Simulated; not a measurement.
# MnBr2: a trial structure relaxed, part 2 of 3

Aim: relax a trial structure of MnBr2 and see where it ends.

DFT PBE, scalar-relativistic, plane waves, PAW. Earlier steps stand in the parts before.

### 4 Final relaxation

The end of the coarse run is the new start.

input.yaml

```yaml
crystal:
  lattice:
    - [3.8844362279, 0.0, 0.0]
    - [-1.942218114, 3.3640204528, 0.0]
    - [0.0, 0.0, 30.07656616]
  atoms:
    - { symbol: Mn, position: [0.0, 0.0, 0.2992362876], spin: 4.88 }
    - { symbol: Br, position: [0.3333333333, 0.6666666667, 0.2490250873], spin: 0.12 }
    - { symbol: Br, position: [0.6666666667, 0.3333333333, 0.3494474878], spin: 0.12 }
  periodic: [true, true, false]
basis:
  ecutwfc: 420
kpoints:
  mp_grid: { grid: [12, 12, 1] }
hamiltonian:
  xc: pbe
scf:
  occupations: { method: gaussian, width: 0.02 }
output:
  forces: true
  stress: true
  eigenvalues: true
  populations: true
magnetization:
  spin_polarized: true
relax:
  adjacent_minimum: "off"
  f_tol: 0.01
  max_steps: 80
  cell: { stress_2d_tol: 0.02 }
```

Launch:

```
$ dft run input.yaml --threads 1 --pin off --max-ram 2560MiB --backend cpu --events-out ev --progress --plain --runs-dir out
```

What it wrote:

```text
Warning: RAYON_NUM_THREADS=1 ignored (pool sized by the plan → 1); use --threads N
Engine: dft, aarch64-unknown-linux-gnu
Pseudopotentials: kind: paw
Pseudopotential: Mn, paw, valence charge 15, recommended cutoff 420 eV (normal), Mn.paw
Pseudopotential: Br, paw, valence charge 7, recommended cutoff 420 eV (normal), Br.paw
Functional definition: PBE
  parameter kappa = 0.804
  parameter beta = 0.06672455060314922
  exchange = pbe_x(kappa = kappa, mu = beta*pi^2/3)
  correlation = pbe_c(beta = beta)
Crystal: 3 atoms, lattice volume = 393.020 Å³
Basis set: ecut = 420 eV, 7745 PW (Γ), exchange–correlation on 54×54×432 points (8 copies of the dense FFT grid, shifted against one another)
Bands: 22, of which v1, the nominal top of the filled ones, is band 15 counted from 1 (14 counted from 0)
Symmetry: 12 space group operations
Space group: P-3m1 (ITA 164), of the structure as read, at distance tolerance 7.3e-5 Å
Magnetic group: BNS 164.85 (UNI 1315), of the structure as read, at distance tolerance 7.3e-5 Å
k-points: 19 of 144
Non-local potential: Mn, projectors of the file, l = 0: 3, l = 1: 2, l = 2: 3, l = 3: 1
Non-local potential: Br, projectors of the file, l = 0: 2, l = 1: 2, l = 2: 2
PAW form: soft (Blöchl's): semilocal exchange-correlation on the pseudo side does not see the compensation charge
PAW one-centre angular grid: Mn, 590 points (default); XC on 64 Gauss nodes
PAW one-centre angular grid: Br, 110 points (default); XC on 64 Gauss nodes
Initial density: superposition of atomic densities (neutral atoms: chi_scale 0, normalization atom)
Starting moments: Σ|m| = 5.12 μB on 3 of 3 sites
Initial wavefunctions: pseudopotential atomic-orbital guess
Functional: x = pbe(κ = 0.804, μ = 0.2195149727645171), c = pbe(β = 0.06672455060314922)
iter 1 solved again at ethr=1.66e-3 eV; its pass at ethr=3.10e-3 eV (dr2=4.81e-1 eV) is discarded
SCF iter   1: F=—  HF=-9466.603074 eV  |F-HF|=—  |Δ(HF+E_count)|=         —  Δρ=8.29e-3 (↑8.29e-3 ↓5.40e-3)  dr2=4.77e-1  dr2_m=2.05e-2  M=5.000 μB ∫|m|=5.001 μB  β_m=0.30  ethr=1.66e-3  ⟨swp⟩=1.1  Hψ=8600  notcnv=0
Mixer restart at iter 1: flushing history
preconditioner: auto → none  [insulator: Δε(μ)=1.511 eV  Ē_g=9.896 eV  σ=0.020 eV  W_gap=1.00  n_scr=16 (ndim 8)  ℏωp=8.6 eV  f_vac=0.769  D(μ)=0.00/eV (n_scr^D=0)  ε∞_Penn≈1.8]
SCF iter   2: F=—  HF=-9467.041011 eV  |F-HF|=—  |Δ(HF+E_count)|=   4.38e-1  Δρ=3.16e-3 (↑2.98e-3 ↓3.16e-3)  dr2=1.16e-1  dr2_m=2.83e-3  M=5.000 μB ∫|m|=5.001 μB  β_m=0.39  ethr=1.64e-3  ⟨swp⟩=4.5  Hψ=1846  notcnv=0  defer=7
SCF iter   3: F=—  HF=-9467.432474 eV  |F-HF|=—  |Δ(HF+E_count)|=         —  Δρ=1.97e-3 (↑1.53e-3 ↓1.97e-3)  dr2=2.96e-2  dr2_m=1.14e-3  M=5.000 μB ∫|m|=5.001 μB  β_m=0.39  ethr=4.01e-4  ⟨swp⟩=3.3  Hψ=1837  notcnv=0  defer=34
SCF iter   4: F=—  HF=-9467.538393 eV  |F-HF|=—  |Δ(HF+E_count)|=   1.06e-1  Δρ=1.03e-3 (↑5.82e-4 ↓1.03e-3)  dr2=5.23e-3  dr2_m=5.27e-4  M=5.000 μB ∫|m|=5.001 μB  β_m=0.58  ethr=1.02e-4  ⟨swp⟩=3.4  Hψ=1658  notcnv=0  defer=45
SCF iter   5: F=—  HF=-9467.574681 eV  |F-HF|=—  |Δ(HF+E_count)|=   3.63e-2  Δρ=2.12e-4 (↑2.12e-4 ↓1.28e-4)  dr2=1.43e-4  dr2_m=7.41e-5  M=5.000 μB ∫|m|=5.001 μB  β_m=0.59  ethr=1.80e-5  ⟨swp⟩=3.2  Hψ=1820  notcnv=0  defer=54
SCF iter   6: F=—  HF=-9467.574686 eV  |F-HF|=—  |Δ(HF+E_count)|=   4.66e-6  Δρ=8.72e-5 (↑8.72e-5 ↓4.80e-5)  dr2=5.29e-5  dr2_m=1.21e-5  M=5.000 μB ∫|m|=5.001 μB  β_m=0.58  ethr=4.94e-7  ⟨swp⟩=3.0  Hψ=1730  notcnv=0  defer=54
SCF iter   7: F=—  HF=-9467.574689 eV  |F-HF|=—  |Δ(HF+E_count)|=   3.51e-6  Δρ=2.65e-5 (↑2.25e-5 ↓2.65e-5)  dr2=3.11e-6  dr2_m=1.87e-6  M=5.000 μB ∫|m|=5.001 μB  β_m=0.61  ethr=1.83e-7  ⟨swp⟩=2.7  Hψ=1298  notcnv=0  defer=55
SCF iter   8: F=—  HF=-9467.574695 eV  |F-HF|=—  |Δ(HF+E_count)|=   5.44e-6  Δρ=7.65e-6 (↑7.65e-6 ↓6.19e-6)  dr2=9.64e-8  dr2_m=1.43e-7  M=5.000 μB ∫|m|=5.001 μB  β_m=0.78  ethr=1.07e-8  ⟨swp⟩=2.8  Hψ=1550  notcnv=0  defer=55
SCF iter   9: F=-9467.574695 eV  HF=-9467.574695 eV  |F-HF|=1.91e-9  |Δ(HF+E_count)|=   1.12e-7  Δρ=1.09e-6 (↑1.09e-6 ↓9.28e-7)  dr2=7.01e-9  dr2_m=2.27e-9  M=5.000 μB ∫|m|=5.001 μB  ethr=3.33e-10  ⟨swp⟩=13.8  Hψ=5439  notcnv=0
SCF 1 converged in 9 iterations: F = -9467.574695 eV  dr2 = 7.01e-9
relax step   1: F+E_penalty+E_count = -9467.57469483 eV  Δ(F+E_penalty+E_count) = +0.000e0 eV  max|allowed force component| = 2.187e-3 eV/Å  Δτ_max = 0.0000 Å  P = +0.015 N/m  Ω = 393.020 Å³  fix = [c, alpha, beta]  reactions: c +0.000 N/m  (9 SCF iters, dr2 threshold 1.00e-7 eV, accepted)
Initial density: handed on by an earlier stage of this run
Starting moments: Σ|m| = 5.12 μB on 3 of 3 sites; this step starts from the density that it was given
Initial wavefunctions: pseudopotential atomic-orbital guess (no wavefunctions were taken with the density)
iter 1 solved again at ethr=1.68e-6 eV; its pass at ethr=3.10e-3 eV (dr2=4.87e-4 eV) is discarded
SCF iter   1: F=—  HF=-9467.574617 eV  |F-HF|=—  |Δ(HF+E_count)|=         —  Δρ=1.80e-6 (↑1.80e-6 ↓8.88e-7)  dr2=7.16e-9  dr2_m=3.26e-9  M=5.000 μB ∫|m|=5.001 μB  β_m=0.65  ethr=1.68e-6  ⟨swp⟩=4.7  Hψ=10802  notcnv=0
eigensolver tolerance schedule: the retry pair's looser diagonalisation over-reported the residual by 67983.01 of it (diagonalisation noise at an unbounded share of the residual, at the tolerance the schedule requests for it); recorded, not acted on — ethr = c·dr2/N_el stays at c = 1.0e-1
preconditioner: auto → none  [insulator: Δε(μ)=1.590 eV  Ē_g=9.972 eV  σ=0.020 eV  W_gap=1.00  n_scr=16 (ndim 8)  ℏωp=8.6 eV  f_vac=0.772  D(μ)=0.00/eV (n_scr^D=0)  ε∞_Penn≈1.7]
SCF iter   2: F=—  HF=-9467.574695 eV  |F-HF|=—  |Δ(HF+E_count)|=   7.74e-5  Δρ=8.83e-7 (↑8.83e-7 ↓8.03e-7)  dr2=4.30e-9  dr2_m=7.44e-10  M=5.000 μB ∫|m|=5.001 μB  β_m=0.39  ethr=2.47e-11  ⟨swp⟩=6.2  Hψ=3136  notcnv=0
SCF iter   3: F=—  HF=-9467.574695 eV  |F-HF|=—  |Δ(HF+E_count)|=   1.04e-9  Δρ=5.70e-7 (↑4.75e-7 ↓5.70e-7)  dr2=9.98e-10  dr2_m=4.28e-10  M=5.000 μB ∫|m|=5.001 μB  β_m=0.69  ethr=1.48e-11  ⟨swp⟩=2.4  Hψ=1251  notcnv=0
SCF iter   4: F=—  HF=-9467.574695 eV  |F-HF|=—  |Δ(HF+E_count)|=  7.86e-10  Δρ=2.38e-7 (↑2.38e-7 ↓1.36e-7)  dr2=2.13e-10  dr2_m=7.43e-11  M=5.000 μB ∫|m|=5.001 μB  β_m=0.66  ethr=3.44e-12  ⟨swp⟩=3.0  Hψ=1592  notcnv=0
SCF iter   5: F=—  HF=-9467.574695 eV  |F-HF|=—  |Δ(HF+E_count)|=  8.19e-11  Δρ=1.22e-7 (↑1.22e-7 ↓7.84e-8)  dr2=1.37e-10  dr2_m=2.00e-11  M=5.000 μB ∫|m|=5.001 μB  β_m=0.56  ethr=1.00e-12  ⟨swp⟩=2.2  Hψ=1392  notcnv=0
SCF iter   6: F=—  HF=-9467.574695 eV  |F-HF|=—  |Δ(HF+E_count)|=  5.64e-11  Δρ=8.51e-8 (↑8.51e-8 ↓5.27e-8)  dr2=2.93e-11  dr2_m=2.83e-12  M=5.000 μB ∫|m|=5.001 μB  β_m=0.69  ethr=1.00e-12  ⟨swp⟩=2.3  Hψ=1154  notcnv=0
SCF iter   7: F=—  HF=-9467.574695 eV  |F-HF|=—  |Δ(HF+E_count)|=  2.91e-11  Δρ=2.44e-8 (↑2.44e-8 ↓1.63e-8)  dr2=2.35e-12  dr2_m=1.18e-13  M=5.000 μB ∫|m|=5.001 μB  β_m=0.78  ethr=1.00e-12  ⟨swp⟩=1.2  Hψ=865  notcnv=0
SCF iter   8: F=-9467.574695 eV  HF=-9467.574695 eV  |F-HF|=1.82e-12  |Δ(HF+E_count)|=    0.00e0  Δρ=7.53e-9 (↑7.53e-9 ↓3.89e-9)  dr2=1.01e-13  dr2_m=5.92e-14  M=5.000 μB ∫|m|=5.001 μB  ethr=1.00e-12  ⟨swp⟩=8.5  Hψ=5045  notcnv=0
SCF 2 converged in 8 iterations: F = -9467.574695 eV  dr2 = 1.01e-13
relax step   2: F+E_penalty+E_count = -9467.57469483 eV  Δ(F+E_penalty+E_count) = -5.070e-9 eV  max|allowed force component| = 2.183e-3 eV/Å  Δτ_max = 0.0000 Å  P = +0.015 N/m  Ω = 393.020 Å³  fix = [c, alpha, beta]  reactions: c +0.000 N/m  stress off target by 1.48e-2 N/m on what of the cell is left free  SCF on the basis re-selected at this cell (its energy is not comparable with the rows above)  (8 SCF iters)
basis re-selected at this cell: Δ(F+E_penalty+E_count) = -5.070e-9 eV, ΔP = +0.000 N/m vs the last step (what re-selecting the basis moved, of the pressure what is left beyond the Pulay correction that the steps carried, after the strain that the cell walked since its last selection, with what the two solves' SCF thresholds leave and, on support functions, any second-order correction that the steps lacked; it is no measure of the basis error at this ecutwfc). This SCF's stress stands 1.48e-2 N/m from its target on what of the cell is left free (relax.cell.stress_2d_tol is 2.00e-2 N/m) and its largest allowed force component is 2.18e-3 eV/Å (relax.f_tol is 1.00e-2 eV/Å): within both
SCF converged after 8 iterations
Magnetization: 5.0000 μB (17.0000 up, 12.0000 down)
Absolute magnetization: 5.0002 μB (∫|ρ↑−ρ↓|, with the PAW one-centre terms)
Spin contamination: 0.0079 ħ² per cell (⟨S²⟩ above its minimum at these occupations)
Per-site moments (μB) at R_I (Å): [(4.436798478363966, 1.1152965679589555), (0.10627727359904522, 1.115296567958956), (0.106277273599045, 1.1152965679589555)]
Free energy (F): -9467.574695 eV
Harris-Foulkes:  -9467.574695 eV  (|F-HF|=1.82e-12)
Internal energy: -9467.574695 eV  (E = F + TS)
E sigma→0 (E₀):  -9467.574695 eV
Fermi energy:    -5.222698 eV
--- Per-component energies (eV) ---
  E_band       = -717.292644
  E_kinetic    = 563.991159
  E_local      = -39024.422143  (includes V_loc(G=0)·N_el)
  E_nonlocal   = 394.900296
  E_hartree    = 19014.871922
  E_xc         = -638.353127
  E_vxc        = -346.832756  (∫ρ·V_xc dr)
  E_paw        = -5801.794374  (= ΣΔE_a)
  E_vpaw       = -334.673039  (= ΣTr[D̂ρ^β])
  E_aug_tail   = -0.000010  (compensation charges beyond the density's cutoff)
  E_ewald      = 16023.231582
  E_smearing   = -0.000000  (= −TS)
  E_closure    = 0.000000  (closes the sum)
  Σ components = -9467.574695   (vs F -9467.574695, Δ=0.00e0)
--- Forces (eV/Å), atoms counted from 1 ---
  atom   1  Mn    -0.00000000     0.00000000     0.00000000
  atom   2  Br     0.00000000    -0.00000000     0.00218314
  atom   3  Br    -0.00000000     0.00000000    -0.00218314
  max |Σ_I F_I| component: 1.85e-17 eV/Å
--- 2D stress c σ (N/m, compression-positive) ---
        0.014832      -0.000000       0.000000
       -0.000000       0.014832       0.000000
        0.000000       0.000000       0.000000
  P = ½ c Tr σ = 0.0148 N/m
--- Band table (eV; the first three rows and the last of 38) ---
  k-point 0 ↑: bands = ["-87.0936", "-55.8531", "-55.8441", "-55.8441", "-20.9959", "-20.4886", "-10.5682", "-9.5627", "-9.5627", "-8.2543", "-8.2543", "-7.9140", "-7.8934", "-7.4936", "-7.4936", "-6.0174", "-6.0174", "-2.7913", "-1.4304 (-1.4304°)", "-0.3512 (-0.3562°)", "-0.1565", "0.6316"]
  k-point 1 ↑: bands = ["-87.0936", "-55.8530", "-55.8443", "-55.8442", "-20.9651", "-20.4765", "-10.5230", "-9.6324", "-9.5483", "-8.3765", "-8.3197", "-8.0343", "-7.8509", "-7.4829", "-7.4769", "-6.1997", "-6.0490", "-2.5385", "-1.1299 (-1.1299°)", "-0.2647 (-0.2694°)", "-0.0987", "0.7135"]
  k-point 2 ↑: bands = ["-87.0936", "-55.8530", "-55.8448", "-55.8443", "-20.8783", "-20.4439", "-10.4079", "-9.7906", "-9.5114", "-8.8514", "-8.4582", "-8.1295", "-7.7786", "-7.5068", "-7.4835", "-6.5282", "-6.1122", "-1.9676", "-0.6109 (-0.6110°)", "-0.0198 (-0.0235°)", "0.0634", "0.8010"]
  k-point 18 ↓: bands = ["-82.2387", "-51.0852", "-51.0852", "-51.0838", "-20.2289", "-20.2289", "-9.9442", "-9.5939", "-9.5939", "-8.8697", "-8.2726", "-8.2726", "-3.9168", "-3.7429", "-3.7429", "-3.1905", "-3.1905", "0.0046", "1.3877", "1.3877", "2.6852", "2.6988"]
  ° read free of the cell's end (the report's vacuum.weakly_bound_levels)
--- Relaxed structure (1 steps of the walk, 1 accepted, 1 SCFs on fresh bases) ---
  F+E_penalty+E_count = -9467.57469483 eV   max|allowed force component| = 2.183e-3 eV/Å   (the final SCF, on the basis selected at the relaxed cell)
  cell:  # Å, volume = 393.0202 Å³
    - [3.884436227933487, 2.886760331222347e-11, 0.0]
    - [-1.9422181139917434, 3.364020452756566, 0.0]
    - [0.0, 0.0, 30.07656616]
  atoms:
    - { symbol: Mn, position: [0.0, 0.0, 0.2992362875666667] }
    - { symbol: Br, position: [0.3333333333333333, 0.6666666666666667, 0.2490250873166667] }
    - { symbol: Br, position: [0.6666666666666667, 0.33333333333333337, 0.34944748781666674] }
--- Löwdin populations: 3 sites ---
  site symbol       q [e]    m [muB]
     0     Mn     13.9487     4.6455
     1     Br      7.4474     0.1630
     2     Br      7.4474     0.1630
  spilling = 0.005400 (of n_electrons = 29.000000)
```

Run time: 1.7 min. Hardware: 1 thread of Arm Neoverse N1, shared host; peak memory 0.74 GiB.

Step by step:

| step | energy from step 1 (eV/cell) | largest force component (eV/Å) | area (Å²) |
| --- | --- | --- | --- |
| 1 | 0.0000 | 0.0022 | 13.067 |
| 2 | 0.0000 | 0.0022 | 13.067 |

Step 1 is the start. The plane-wave basis is chosen anew at step 2, where the geometry repeats and the energy can jump.

|  | before | after |
| --- | --- | --- |
| a (Å) | 3.884 | 3.884 |
| b (Å) | 3.884 | 3.884 |
| γ (°) | 120.0 | 120.0 |
| area (Å²/atom) | 4.36 | 4.36 |
| thickness between outermost nuclei (Å) | 3.02 | 3.02 |
| shortest distance (Å) | 2.704 | 2.704 |
| layer group | p-3m1 (No. 72) | p-3m1 (No. 72) |

Site by site:

| atom | moment in the atom's sphere (μB) | Löwdin electrons |
| --- | --- | --- |
| Mn1 | 4.44 | 13.95 |
| Br2 | 0.11 | 7.45 |
| Br3 | 0.11 | 7.45 |

The Löwdin counts miss 0.16 of the 29 electrons, which the atomic orbitals do not span, so they are no charges.

(Continued in part 3 of 3.)
